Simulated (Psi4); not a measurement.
**HF/def2-QZVPP (density fitting, core potential, sweep point 6) run of I2 (SMILES II)**

Aim: the vertical ionisation energy of I2 at HF/def2-QZVPP (density fitting, core potential, sweep point 6), from 2 runs. 

Program for the calculation: Psi4 1.11.

## Step 1: Starting point

I2 has 2 atoms, charge 0, and is taken as a singlet. SMILES: `II`. The coordinates come from a PBE0-D4/def2-TZVP relaxation.

Bond lengths: I1–I2 2.656 Å.

## Step 2: The energy at HF/def2-QZVPP (density fitting, core potential, sweep point 6)

calc.in

```
memory 1600 mb

molecule geom {
  I      0.00000000     0.00000000     0.00880612
  I      0.00000000     0.00000000     5.02733290
  units bohr
  symmetry c1
}

set basis def2-QZVPP
set puream true
set scf_type df

e = energy('scf')
print_variables()
```

Launch:

```sh
$ psi4 -n 1 calc.in calc.out
```

calc.out:

```text
[...]
    !!!  WARNING: ECP capability is in beta. Please check occupations closely.  !!!
[...]
  Running in c1 symmetry.
[...]
  Nuclear repulsion =  124.538540372200615
[...]
  Multiplicity = 1
[...]
  Nalpha       = 25
  Nbeta        = 25
[...]
    Number of basis functions: 164
[...]
   @DF-RHF iter   1:  -592.78625033935657   -4.47070e+00   6.81995e-03 ADIIS/DIIS
[...]
   @DF-RHF iter   8:  -593.34320673813261   -1.14080e-07   7.09876e-07 DIIS
[...]
    Orbital Energies [Eh]
    ---------------------
    Doubly Occupied:
       1A     -7.767055     2A     -7.767023     3A     -5.623168
       4A     -5.622902     5A     -5.610852     6A     -5.610852
       7A     -5.610818     8A     -5.610818     9A     -2.321771
      10A     -2.315845    11A     -2.314488    12A     -2.314488
      13A     -2.312565    14A     -2.312564    15A     -2.299946
      16A     -2.299946    17A     -2.299808    18A     -2.299808
      19A     -0.962613    20A     -0.841758    21A     -0.469793
      22A     -0.440886    23A     -0.440886    24A     -0.360239
      25A     -0.360239
[...]
  @DF-RHF Final Energy:  -593.34320673813261
   => Energetics <=
    Nuclear Repulsion Energy =            124.5385403722006146
    One-Electron Energy =               -1283.3810495472644106
    Two-Electron Energy =                 565.4993024369310888
    Total Energy =                       -593.3432067381326078
[...]
 Multipole Moments:
 ------------------------------------------------------------------------------------
     Multipole            Electronic (a.u.)      Nuclear  (a.u.)        Total (a.u.)
 ------------------------------------------------------------------------------------
 L = 1.  Multiply by 2.5417464519 to convert [e a0] to [Debye]
 Dipole X            :          0.0000000            0.0000000            0.0000000
 Dipole Y            :          0.0000000            0.0000000            0.0000000
 Dipole Z            :         -0.0000000            0.0000000           -0.0000000
 Magnitude           :                                                    0.0000000
[...]
```

It took 7.5 s on 1 thread of Intel Xeon at 2.70GHz, shared host; peak memory 0.35 GiB.

## Step 3: The doublet cation, same level

i2.inp

```
memory 1600 MB

molecule mol {
  1 2
  I      0.00000000     0.00000000     0.00880612
  I      0.00000000     0.00000000     5.02733290
  units bohr
  symmetry c1
}

set basis def2-QZVPP
set reference uhf
set puream true
set scf_type df
set maxiter 100

e, wfn = energy('hf', return_wfn=True)
print_variables()
```

Launch:

```sh
$ psi4 i2.inp i2.out -n 1
```

i2.out:

```text
[...]
    !!!  WARNING: ECP capability is in beta. Please check occupations closely.  !!!
[...]
  Running in c1 symmetry.
[...]
  Nuclear repulsion =  124.538540372200615
[...]
  Multiplicity = 2
[...]
  Nalpha       = 25
  Nbeta        = 24
[...]
    Number of basis functions: 164
[...]
   @DF-UHF iter   1:  -592.63235526662754   -4.31681e+00   5.85020e-03 DIIS/ADIIS
[...]
   @DF-UHF iter   9:  -593.00786428897175   -4.73497e-08   4.35810e-07 DIIS
[...]
   @S^2 Observed:                7.767735925E-01
[...]
    Orbital Energies [Eh]
    ---------------------
    Alpha Occupied:
       1A     -8.027788     2A     -8.027755     3A     -5.880092
       4A     -5.880060     5A     -5.879262     6A     -5.879003
       7A     -5.866298     8A     -5.866266     9A     -2.580499
      10A     -2.577844    11A     -2.575946    12A     -2.575642
      13A     -2.566994    14A     -2.565113    15A     -2.562608
      16A     -2.562478    17A     -2.560358    18A     -2.559335
      19A     -1.219008    20A     -1.103713    21A     -0.707350
      22A     -0.705522    23A     -0.674583    24A     -0.632902
      25A     -0.596420
    Alpha Virtual:
[...]
  @DF-UHF Final Energy:  -593.00786428897175
   => Energetics <=
    Nuclear Repulsion Energy =            124.5385403722006146
    One-Electron Energy =               -1270.7784226121505071
    Two-Electron Energy =                 553.2320179509780473
    Total Energy =                       -593.0078642889717457
  UHF NO Occupations:
  HONO-2 :   23  A 1.9984160
  HONO-1 :   24  A 1.9902496
[...]
 Multipole Moments:
 ------------------------------------------------------------------------------------
     Multipole            Electronic (a.u.)      Nuclear  (a.u.)        Total (a.u.)
 ------------------------------------------------------------------------------------
 L = 1.  Multiply by 2.5417464519 to convert [e a0] to [Debye]
 Dipole X            :          0.0000000            0.0000000            0.0000000
 Dipole Y            :          0.0000000            0.0000000            0.0000000
 Dipole Z            :         -0.0000000            0.0000000           -0.0000000
 Magnitude           :                                                    0.0000000
[...]
```

It took 7.8 s on 1 thread of Intel Xeon at 2.70GHz, shared host; peak memory 0.35 GiB.

## Step 4: What came out

Level: HF/def2-QZVPP (density fitting, core potential, sweep point 6).

```
                                          quantity          value
                          singlet I2: total energy  -593.34321 Eh
                         singlet I2: dipole moment         0.00 D
                           singlet I2: HOMO energy       -9.80 eV
                           singlet I2: LUMO energy       -0.43 eV
                         singlet I2: HOMO–LUMO gap        9.37 eV
                      doublet cation: total energy  -593.00786 Eh
doublet cation: HOMO energy (highest over α and β)      -15.92 eV
 doublet cation: LUMO energy (lowest over α and β)       -8.48 eV
                              doublet cation: ⟨S²⟩          0.777
vertical ionisation energy (to the doublet cation)       9.125 eV
```

**Reading.** Removing an electron at fixed nuclei costs 9.13 eV (880 kJ/mol). The negative HOMO energy of the first species, 9.80 eV, lies 0.68 eV above that difference.
